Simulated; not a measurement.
# SnGeO2: properties of a relaxed candidate, part 2 of 4

This session takes a relaxed cell of SnGeO2 and sets out to fit an equation of state.

DFT PBE, scalar-relativistic, plane waves, PAW. Earlier steps stand in the parts before.

## (6) The cell scaled to 0.94 of its volume

Input file input.yaml:

```yaml
crystal:
  lattice:
    - [3.6949734572, 0.0, 0.0]
    - [0.0, 3.6949734572, 0.0]
    - [0.0, 0.0, 4.6502548778]
  atoms:
    - { symbol: Sn, position: [0.5, 0.5, 0.2465478921] }
    - { symbol: Ge, position: [0.0, 0.0, 0.7780417807] }
    - { symbol: O, position: [0.0, 0.5, 0.9877046636] }
    - { symbol: O, position: [0.5, 0.0, 0.9877046636] }
basis:
  ecutwfc: 420
kpoints:
  mp_grid: { grid: [8, 8, 6] }
hamiltonian:
  xc: pbe
scf:
  occupations: { method: gaussian, width: 0.02 }
output:
  forces: true
  stress: true
  eigenvalues: true
relax:
  adjacent_minimum: "off"
  f_tol: 0.01
  max_steps: 30
  cell: { stress_tol: 0.1, fix: [volume] }
```

Run with:

```console
$ dft run input.yaml --threads 1 --pin off --max-ram 3072MiB --backend cpu --events-out ev --progress --plain --runs-dir out
```

What it wrote:

```text
Warning: RAYON_NUM_THREADS=1 ignored (pool sized by the plan → 1); use --threads N
Engine: dft, aarch64-unknown-linux-gnu
Pseudopotentials: kind: paw
Pseudopotential: Sn, paw, valence charge 14, recommended cutoff 420 eV (normal), Sn.paw
Pseudopotential: Ge, paw, valence charge 14, recommended cutoff 420 eV (normal), Ge.paw
Pseudopotential: O, paw, valence charge 6, recommended cutoff 420 eV (normal), O.paw
Functional definition: PBE
  parameter kappa = 0.804
  parameter beta = 0.06672455060314922
  exchange = pbe_x(kappa = kappa, mu = beta*pi^2/3)
  correlation = pbe_c(beta = beta)
Crystal: 4 atoms, lattice volume = 63.489 Å³
Basis set: ecut = 420 eV, 1231 PW (Γ), exchange–correlation on 50×50×64 points (8 copies of the dense FFT grid, shifted against one another)
Bands: 24, of which v1, the nominal top of the filled ones, is band 20 counted from 1 (19 counted from 0)
Symmetry: 8 space group operations
Space group: P4mm (ITA 99), of the structure as read, at distance tolerance 4.0e-5 Å
k-points: 60 of 384 (time reversal used)
Non-local potential: Sn, projectors of the file, l = 0: 2, l = 1: 2, l = 2: 2, l = 3: 2
Non-local potential: Ge, projectors of the file, l = 0: 2, l = 1: 2, l = 2: 3, l = 3: 1
Non-local potential: O, projectors of the file, l = 0: 2, l = 1: 2, l = 2: 1
PAW form: soft (Blöchl's): semilocal exchange-correlation on the pseudo side does not see the compensation charge
PAW one-centre angular grid: Sn, 590 points (default); XC on 64 Gauss nodes
PAW one-centre angular grid: Ge, 590 points (default); XC on 64 Gauss nodes
PAW one-centre angular grid: O, 110 points (default); XC on 64 Gauss nodes
Initial density: superposition of atomic densities (neutral atoms: chi_scale 0, normalization atom), corrected by the library's trained network
Initial wavefunctions: pseudopotential atomic-orbital guess
Functional: x = pbe(κ = 0.804, μ = 0.2195149727645171), c = pbe(β = 0.06672455060314922)
SCF iter   1: F=—  HF=-11453.660403 eV  |F-HF|=—  |Δ(HF+E_count)|=         —  Δρ=2.75e-3  dr2=3.29e-3  ethr=1.77e-3  ⟨swp⟩=6.1  Hψ=6650  notcnv=0
preconditioner: auto → Resta (q_TF=auto, 2.526 Å⁻¹)  ε∞=3.4  [insulator: Δε(μ)=0.728 eV  Ē_g=19.221 eV  σ=0.020 eV  W_gap=1.00  n_scr=18 (ndim 8)  ℏωp=29.5 eV  f_vac=0.019  D(μ)=0.00/eV (n_scr^D=0)  ε∞_Penn≈3.4]
SCF iter   2: F=—  HF=-11453.659245 eV  |F-HF|=—  |Δ(HF+E_count)|=   1.16e-3  Δρ=1.50e-3  dr2=1.09e-3  ethr=8.24e-6  ⟨swp⟩=2.0  Hψ=3360  notcnv=0
SCF iter   3: F=—  HF=-11453.659333 eV  |F-HF|=—  |Δ(HF+E_count)|=   8.86e-5  Δρ=7.36e-4  dr2=2.73e-4  ethr=2.72e-6  ⟨swp⟩=2.0  Hψ=2623  notcnv=0
SCF iter   4: F=—  HF=-11453.659382 eV  |F-HF|=—  |Δ(HF+E_count)|=   4.90e-5  Δρ=1.52e-4  dr2=9.06e-6  ethr=6.82e-7  ⟨swp⟩=2.0  Hψ=1929  notcnv=0
SCF iter   5: F=—  HF=-11453.659451 eV  |F-HF|=—  |Δ(HF+E_count)|=   6.86e-5  Δρ=7.87e-5  dr2=3.75e-6  ethr=2.26e-8  ⟨swp⟩=2.0  Hψ=2637  notcnv=0
SCF iter   6: F=—  HF=-11453.659450 eV  |F-HF|=—  |Δ(HF+E_count)|=   7.17e-7  Δρ=2.15e-5  dr2=2.68e-7  ethr=9.38e-9  ⟨swp⟩=2.0  Hψ=2640  notcnv=0
SCF iter   7: F=-11453.659450 eV  HF=-11453.659450 eV  |F-HF|=3.04e-9  |Δ(HF+E_count)|=   1.52e-7  Δρ=7.89e-6  dr2=4.38e-8  ethr=2.50e-10  ⟨swp⟩=5.9  Hψ=5998  notcnv=0
SCF 1 converged in 7 iterations: F = -11453.659450 eV  dr2 = 4.38e-8
relax step   1: F+E_penalty+E_count = -11453.65945034 eV  Δ(F+E_penalty+E_count) = +0.000e0 eV  max|allowed force component| = 4.578e-1 eV/Å  Δτ_max = 0.0000 Å  P = +4.004 GPa  Ω = 63.489 Å³  fix = [volume]  reactions: volume +4.004 GPa  (7 SCF iters, dr2 threshold 1.00e-7 eV, accepted)
Initial density: handed on by an earlier stage of this run
Initial wavefunctions: those handed on with the density
iter 1 solved again at ethr=1.06e-5 eV; its pass at ethr=3.10e-3 eV (dr2=4.23e-3 eV) is discarded
SCF iter   1: F=—  HF=-11453.672703 eV  |F-HF|=—  |Δ(HF+E_count)|=         —  Δρ=3.31e-3  dr2=4.10e-3  ethr=1.06e-5  ⟨swp⟩=2.0  Hψ=8412  notcnv=0
preconditioner: auto → Resta (q_TF=auto, 2.526 Å⁻¹)  ε∞=3.4  [insulator: Δε(μ)=0.599 eV  Ē_g=19.102 eV  σ=0.020 eV  W_gap=1.00  n_scr=18 (ndim 8)  ℏωp=29.5 eV  f_vac=0.017  D(μ)=0.00/eV (n_scr^D=0)  ε∞_Penn≈3.4]
SCF iter   2: F=—  HF=-11453.671884 eV  |F-HF|=—  |Δ(HF+E_count)|=   8.20e-4  Δρ=1.47e-3  dr2=1.11e-3  ethr=1.02e-5  ⟨swp⟩=2.8  Hψ=2478  notcnv=0
SCF iter   3: F=—  HF=-11453.671708 eV  |F-HF|=—  |Δ(HF+E_count)|=   1.75e-4  Δρ=8.32e-4  dr2=3.28e-4  ethr=2.77e-6  ⟨swp⟩=2.1  Hψ=1812  notcnv=0
SCF iter   4: F=—  HF=-11453.671715 eV  |F-HF|=—  |Δ(HF+E_count)|=   7.20e-6  Δρ=1.44e-4  dr2=1.29e-5  ethr=8.20e-7  ⟨swp⟩=2.0  Hψ=2040  notcnv=0
SCF iter   5: F=—  HF=-11453.671719 eV  |F-HF|=—  |Δ(HF+E_count)|=   3.60e-6  Δρ=5.79e-5  dr2=2.04e-6  ethr=3.22e-8  ⟨swp⟩=2.0  Hψ=2634  notcnv=0
SCF iter   6: F=-11453.671721 eV  HF=-11453.671721 eV  |F-HF|=2.41e-7  |Δ(HF+E_count)|=   1.51e-6  Δρ=2.10e-5  dr2=2.97e-7  ethr=1.00e-9  ⟨swp⟩=6.0  Hψ=6611  notcnv=0
SCF 2 converged in 6 iterations: F = -11453.671721 eV  dr2 = 2.97e-7
relax step   2: F+E_penalty+E_count = -11453.67172078 eV  Δ(F+E_penalty+E_count) = -1.227e-2 eV  max|allowed force component| = 9.903e-2 eV/Å  Δτ_max = 0.0328 Å  P = +1.868 GPa  Ω = 63.489 Å³  energy of the carried Pulay correction = -9.386e-17 eV  fix = [volume]  reactions: volume +1.868 GPa  (6 SCF iters, dr2 threshold 4.00e-7 eV, accepted)
Basis set: ecut = 420 eV, 1239 PW (Γ), exchange–correlation on 50×50×64 points (8 copies of the dense FFT grid, shifted against one another)
iter 1 solved again at ethr=2.65e-7 eV; its pass at ethr=3.10e-3 eV (dr2=1.06e-4 eV) is discarded
SCF iter   1: F=—  HF=-11453.672678 eV  |F-HF|=—  |Δ(HF+E_count)|=         —  Δρ=7.29e-4  dr2=1.38e-4  ethr=2.65e-7  ⟨swp⟩=3.0  Hψ=8185  notcnv=0
preconditioner: auto → Resta (q_TF=auto, 2.526 Å⁻¹)  ε∞=3.4  [insulator: Δε(μ)=0.661 eV  Ē_g=19.129 eV  σ=0.020 eV  W_gap=1.00  n_scr=18 (ndim 8)  ℏωp=29.5 eV  f_vac=0.015  D(μ)=0.00/eV (n_scr^D=0)  ε∞_Penn≈3.4]
SCF iter   2: F=—  HF=-11453.672728 eV  |F-HF|=—  |Δ(HF+E_count)|=   5.04e-5  Δρ=3.64e-4  dr2=3.74e-5  ethr=2.65e-7  ⟨swp⟩=2.1  Hψ=2549  notcnv=0
SCF iter   3: F=—  HF=-11453.672732 eV  |F-HF|=—  |Δ(HF+E_count)|=   4.38e-6  Δρ=7.39e-5  dr2=3.26e-6  ethr=9.35e-8  ⟨swp⟩=3.0  Hψ=2740  notcnv=0
SCF iter   4: F=—  HF=-11453.672733 eV  |F-HF|=—  |Δ(HF+E_count)|=   6.83e-7  Δρ=5.02e-5  dr2=1.37e-6  ethr=8.15e-9  ⟨swp⟩=2.0  Hψ=2587  notcnv=0
SCF iter   5: F=-11453.672733 eV  HF=-11453.672733 eV  |F-HF|=2.50e-8  |Δ(HF+E_count)|=   3.85e-8  Δρ=1.07e-5  dr2=7.23e-8  ethr=1.00e-9  ⟨swp⟩=3.3  Hψ=5317  notcnv=0
SCF 3 converged in 5 iterations: F = -11453.672733 eV  dr2 = 7.23e-8
relax step   3: F+E_penalty+E_count = -11453.67273302 eV  Δ(F+E_penalty+E_count) = -1.012e-3 eV  max|allowed force component| = 2.214e-2 eV/Å  Δτ_max = 0.0028 Å  P = +1.895 GPa  Ω = 63.489 Å³  energy of the carried Pulay correction = -3.129e-17 eV  fix = [volume]  reactions: volume +1.895 GPa  (5 SCF iters, dr2 threshold 4.00e-7 eV, accepted)
iter 1 solved again at ethr=3.38e-9 eV; its pass at ethr=3.10e-3 eV (dr2=1.35e-6 eV) is discarded
SCF iter   1: F=—  HF=-11453.672696 eV  |F-HF|=—  |Δ(HF+E_count)|=         —  Δρ=6.72e-5  dr2=1.40e-6  ethr=3.38e-9  ⟨swp⟩=3.0  Hψ=7806  notcnv=0
preconditioner: auto → Resta (q_TF=auto, 2.526 Å⁻¹)  ε∞=3.4  [insulator: Δε(μ)=0.658 eV  Ē_g=19.128 eV  σ=0.020 eV  W_gap=1.00  n_scr=18 (ndim 8)  ℏωp=29.5 eV  f_vac=0.014  D(μ)=0.00/eV (n_scr^D=0)  ε∞_Penn≈3.4]
SCF iter   2: F=—  HF=-11453.672759 eV  |F-HF|=—  |Δ(HF+E_count)|=   6.36e-5  Δρ=3.29e-5  dr2=3.29e-7  ethr=3.38e-9  ⟨swp⟩=2.0  Hψ=2564  notcnv=0
SCF iter   3: F=—  HF=-11453.672759 eV  |F-HF|=—  |Δ(HF+E_count)|=   7.72e-9  Δρ=1.42e-5  dr2=1.01e-7  ethr=8.21e-10  ⟨swp⟩=2.0  Hψ=2566  notcnv=0
SCF iter   4: F=-11453.672759 eV  HF=-11453.672759 eV  |F-HF|=9.79e-10  |Δ(HF+E_count)|=   1.56e-8  Δρ=3.20e-6  dr2=5.70e-9  ethr=7.66e-11  ⟨swp⟩=3.1  Hψ=5386  notcnv=0
SCF 4 converged in 4 iterations: F = -11453.672759 eV  dr2 = 5.70e-9
relax step   4: F+E_penalty+E_count = -11453.67275945 eV  Δ(F+E_penalty+E_count) = -2.642e-5 eV  max|allowed force component| = 1.218e-2 eV/Å  Δτ_max = 0.0005 Å  P = +1.905 GPa  Ω = 63.489 Å³  energy of the carried Pulay correction = -3.129e-17 eV  fix = [volume]  reactions: volume +1.905 GPa  (4 SCF iters, dr2 threshold 3.06e-8 eV, accepted)
iter 1 solved again at ethr=4.84e-9 eV; its pass at ethr=3.10e-3 eV (dr2=1.94e-6 eV) is discarded
SCF iter   1: F=—  HF=-11453.672710 eV  |F-HF|=—  |Δ(HF+E_count)|=         —  Δρ=7.70e-5  dr2=2.00e-6  ethr=4.84e-9  ⟨swp⟩=2.0  Hψ=6709  notcnv=0
preconditioner: auto → Resta (q_TF=auto, 2.526 Å⁻¹)  ε∞=3.4  [insulator: Δε(μ)=0.656 eV  Ē_g=19.128 eV  σ=0.020 eV  W_gap=1.00  n_scr=18 (ndim 8)  ℏωp=29.5 eV  f_vac=0.014  D(μ)=0.00/eV (n_scr^D=0)  ε∞_Penn≈3.4]
SCF iter   2: F=—  HF=-11453.672773 eV  |F-HF|=—  |Δ(HF+E_count)|=   6.25e-5  Δρ=3.95e-5  dr2=5.26e-7  ethr=4.84e-9  ⟨swp⟩=2.1  Hψ=2603  notcnv=0
SCF iter   3: F=—  HF=-11453.672773 eV  |F-HF|=—  |Δ(HF+E_count)|=   1.48e-8  Δρ=8.43e-6  dr2=3.47e-8  ethr=1.32e-9  ⟨swp⟩=2.0  Hψ=2628  notcnv=0
SCF iter   4: F=-11453.672773 eV  HF=-11453.672773 eV  |F-HF|=9.60e-10  |Δ(HF+E_count)|=   1.68e-8  Δρ=3.42e-6  dr2=7.08e-9  ethr=2.32e-11  ⟨swp⟩=5.1  Hψ=5641  notcnv=0
SCF 5 converged in 4 iterations: F = -11453.672773 eV  dr2 = 7.08e-9
relax step   5: F+E_penalty+E_count = -11453.67277272 eV  Δ(F+E_penalty+E_count) = -1.327e-5 eV  max|allowed force component| = 1.373e-3 eV/Å  Δτ_max = 0.0008 Å  P = +1.901 GPa  Ω = 63.489 Å³  fix = [volume]  reactions: volume +1.901 GPa  (4 SCF iters, dr2 threshold 9.27e-9 eV, accepted)
Initial wavefunctions: pseudopotential atomic-orbital guess (no wavefunctions were taken with the density)
iter 1 solved again at ethr=1.69e-7 eV; its pass at ethr=3.10e-3 eV (dr2=6.77e-5 eV) is discarded
SCF iter   1: F=—  HF=-11453.672016 eV  |F-HF|=—  |Δ(HF+E_count)|=         —  Δρ=3.65e-4  dr2=2.23e-6  ethr=1.69e-7  ⟨swp⟩=2.9  Hψ=9796  notcnv=0
preconditioner: auto → Resta (q_TF=auto, 2.526 Å⁻¹)  ε∞=3.4  [insulator: Δε(μ)=0.656 eV  Ē_g=19.128 eV  σ=0.020 eV  W_gap=1.00  n_scr=18 (ndim 8)  ℏωp=29.5 eV  f_vac=0.015  D(μ)=0.00/eV (n_scr^D=0)  ε∞_Penn≈3.4]
SCF iter   2: F=—  HF=-11453.672900 eV  |F-HF|=—  |Δ(HF+E_count)|=   8.84e-4  Δρ=1.84e-4  dr2=5.79e-7  ethr=5.57e-9  ⟨swp⟩=2.0  Hψ=1883  notcnv=0
SCF iter   3: F=—  HF=-11453.673165 eV  |F-HF|=—  |Δ(HF+E_count)|=   2.64e-4  Δρ=1.68e-5  dr2=1.14e-7  ethr=1.45e-9  ⟨swp⟩=2.0  Hψ=2040  notcnv=0
SCF iter   4: F=—  HF=-11453.673165 eV  |F-HF|=—  |Δ(HF+E_count)|=   4.53e-7  Δρ=1.98e-6  dr2=1.31e-9  ethr=2.84e-10  ⟨swp⟩=2.0  Hψ=1978  notcnv=0
SCF iter   5: F=—  HF=-11453.673165 eV  |F-HF|=—  |Δ(HF+E_count)|=   8.13e-9  Δρ=6.42e-7  dr2=2.26e-10  ethr=1.00e-12  ⟨swp⟩=5.0  Hψ=5369  notcnv=0
SCF iter   6: F=-11453.673165 eV  HF=-11453.673165 eV  |F-HF|=1.64e-11  |Δ(HF+E_count)|=  2.87e-10  Δρ=1.45e-7  dr2=1.77e-11  ethr=1.00e-12  ⟨swp⟩=4.7  Hψ=4656  notcnv=0
SCF 6 converged in 6 iterations: F = -11453.673165 eV  dr2 = 1.77e-11
relax step   6: F+E_penalty+E_count = -11453.67316517 eV  Δ(F+E_penalty+E_count) = -3.924e-4 eV  max|allowed force component| = 1.272e-3 eV/Å  Δτ_max = 0.0000 Å  P = +1.902 GPa  Ω = 63.489 Å³  fix = [volume]  reactions: volume +1.902 GPa  stress off target by 8.28e-2 GPa on what of the cell is left free  SCF on the basis re-selected at this cell (its energy is not comparable with the rows above)  (6 SCF iters)
basis re-selected at this cell: Δ(F+E_penalty+E_count) = -3.924e-4 eV, ΔP = +0.001 GPa vs the last step (what re-selecting the basis moved, of the pressure what is left beyond the Pulay correction that the steps carried, after the strain that the cell walked since its last selection, with what the two solves' SCF thresholds leave and, on support functions, any second-order correction that the steps lacked; it is no measure of the basis error at this ecutwfc). This SCF's stress stands 8.28e-2 GPa from its target on what of the cell is left free (relax.cell.stress_tol is 1.00e-1 GPa) and its largest allowed force component is 1.27e-3 eV/Å (relax.f_tol is 1.00e-2 eV/Å): within both
SCF converged after 6 iterations
Free energy (F): -11453.673165 eV
Harris-Foulkes:  -11453.673165 eV  (|F-HF|=1.64e-11)
Internal energy: -11453.673165 eV  (E = F + TS)
E sigma→0 (E₀):  -11453.673165 eV
Fermi energy:    9.452659 eV
--- Per-component energies (eV) ---
  E_band       = -237.846682
  E_kinetic    = 646.961018
  E_local      = -4048.525062  (includes V_loc(G=0)·N_el)
  E_nonlocal   = 479.775182
  E_hartree    = 1882.684234
  E_xc         = -605.404221
  E_vxc        = -348.390949  (∫ρ·V_xc dr)
  E_paw        = -6468.966793  (= ΣΔE_a)
  E_vpaw       = -733.040540  (= ΣTr[D̂ρ^β])
  E_aug_tail   = 0.005097  (compensation charges beyond the density's cutoff)
  E_ewald      = -3340.202621
  E_smearing   = -0.000000  (= −TS)
  E_closure    = -0.000000  (closes the sum)
  Σ components = -11453.673165   (vs F -11453.673165, Δ=0.00e0)
--- Forces (eV/Å), atoms counted from 1 ---
  atom   1  Sn     0.00000000    -0.00000000    -0.00127196
  atom   2  Ge     0.00000000     0.00000000    -0.00020281
  atom   3  O     -0.00000000    -0.00000000     0.00073762
  atom   4  O      0.00000000     0.00000000     0.00073762
  max |Σ_I F_I| component: 4.66e-7 eV/Å
--- Stress (GPa, compression-positive) ---
        1.943288      -0.000000      -0.000000
       -0.000000       1.943288       0.000000
       -0.000000       0.000000       1.819047
  P = ⅓ Tr σ = 1.9019 GPa (19.019 kbar)
--- Band table (eV; the first three rows and the last of 60) ---
  k-point 0: bands = ["-15.4802", "-15.4023", "-15.3883", "-15.3883", "-15.3717", "-12.2115", "-11.9169", "-11.9001", "-11.9001", "-11.8748", "-10.9053", "-8.1465", "1.5381", "2.7325", "2.9662", "2.9662", "6.0978", "6.4619", "6.4619", "8.9042", "11.8510", "14.1886", "14.3847", "14.3847"]
  k-point 1: bands = ["-15.4801", "-15.4022", "-15.3883", "-15.3883", "-15.3715", "-12.2110", "-11.9169", "-11.9008", "-11.9008", "-11.8744", "-10.8929", "-8.1472", "0.8576", "2.9966", "2.9966", "3.6881", "6.0721", "6.4585", "6.4585", "8.8155", "11.4329", "13.5694", "13.5694", "14.1000"]
  k-point 2: bands = ["-15.4797", "-15.4022", "-15.3883", "-15.3883", "-15.3711", "-12.2099", "-11.9170", "-11.9023", "-11.9023", "-11.8737", "-10.8678", "-8.1487", "0.1693", "3.0588", "3.0588", "5.1490", "6.0197", "6.4516", "6.4516", "8.3100", "10.9146", "12.7754", "12.7754", "13.5736"]
  k-point 59: bands = ["-15.4182", "-15.4182", "-15.4123", "-15.4113", "-15.3577", "-12.1384", "-12.1384", "-11.9618", "-11.9129", "-11.8259", "-9.1090", "-9.1090", "-0.5450", "0.7170", "3.8790", "3.8790", "6.4291", "6.7896", "7.0631", "7.3321", "12.2889", "12.2889", "13.9934", "13.9934"]
--- Relaxed structure (5 steps of the walk, 5 accepted, 1 SCFs on fresh bases) ---
  F+E_penalty+E_count = -11453.67316517 eV   max|allowed force component| = 1.272e-3 eV/Å   (the final SCF, on the basis selected at the relaxed cell)
  cell:  # Å, volume = 63.4891 Å³
    - [3.71919502024962, -4.201741734998297e-34, -7.347060912528299e-18]
    - [-4.201741734998297e-34, 3.71919502024962, -3.567648040330229e-33]
    - [-9.246536204313831e-18, -4.4900113340438695e-33, 4.589881778745469]
  atoms:
    - { symbol: Sn, position: [0.5, 0.5, 0.2528209781104853] }
    - { symbol: Ge, position: [-1.2071571930104215e-18, 5.081989674698537e-34, 0.7731049286296854] }
    - { symbol: O, position: [-1.633677077464962e-19, 0.5, 0.9870365466299148] }
    - { symbol: O, position: [0.5, 1.7070273009884827e-33, 0.9870365466299148] }
```

Wall time 65 s (1 thread of Arm Neoverse V2, shared host); peak memory 0.41 GiB.

Relaxation path:

| step | E - E(step 1) (eV/cell) | largest force component (eV/Å) | pressure (GPa) | volume (Å³) |
| --- | --- | --- | --- | --- |
| 1 | 0.0000 | 0.4578 | 4.00 | 63.49 |
| 2 | -0.0123 | 0.0990 | 1.87 | 63.49 |
| 3 | -0.0133 | 0.0221 | 1.90 | 63.49 |
| 4 | -0.0133 | 0.0122 | 1.91 | 63.49 |
| 5 | -0.0133 | 0.0014 | 1.90 | 63.49 |
| 6 | -0.0137 | 0.0013 | 1.90 | 63.49 |

Step 1 is the start. Step 6 repeats the geometry before it on a plane-wave basis chosen anew for that cell, so its energy need not be comparable with the rows above.

|  | before | after | change |
| --- | --- | --- | --- |
| a (Å) | 3.695 | 3.719 | +0.7 % |
| b (Å) | 3.695 | 3.719 | +0.7 % |
| c (Å) | 4.650 | 4.590 | -1.3 % |
| volume (Å³/atom) | 15.87 | 15.87 | 0.0 % |
| shortest distance (Å) | 2.089 | 2.103 | +0.7 % |
| space group (0.01 Å) | P4mm | P4mm | same |

Forces and stress were held to the start's 8 operations: a distortion of lower symmetry was not tested.

(Part 2 of 4 ends here.)
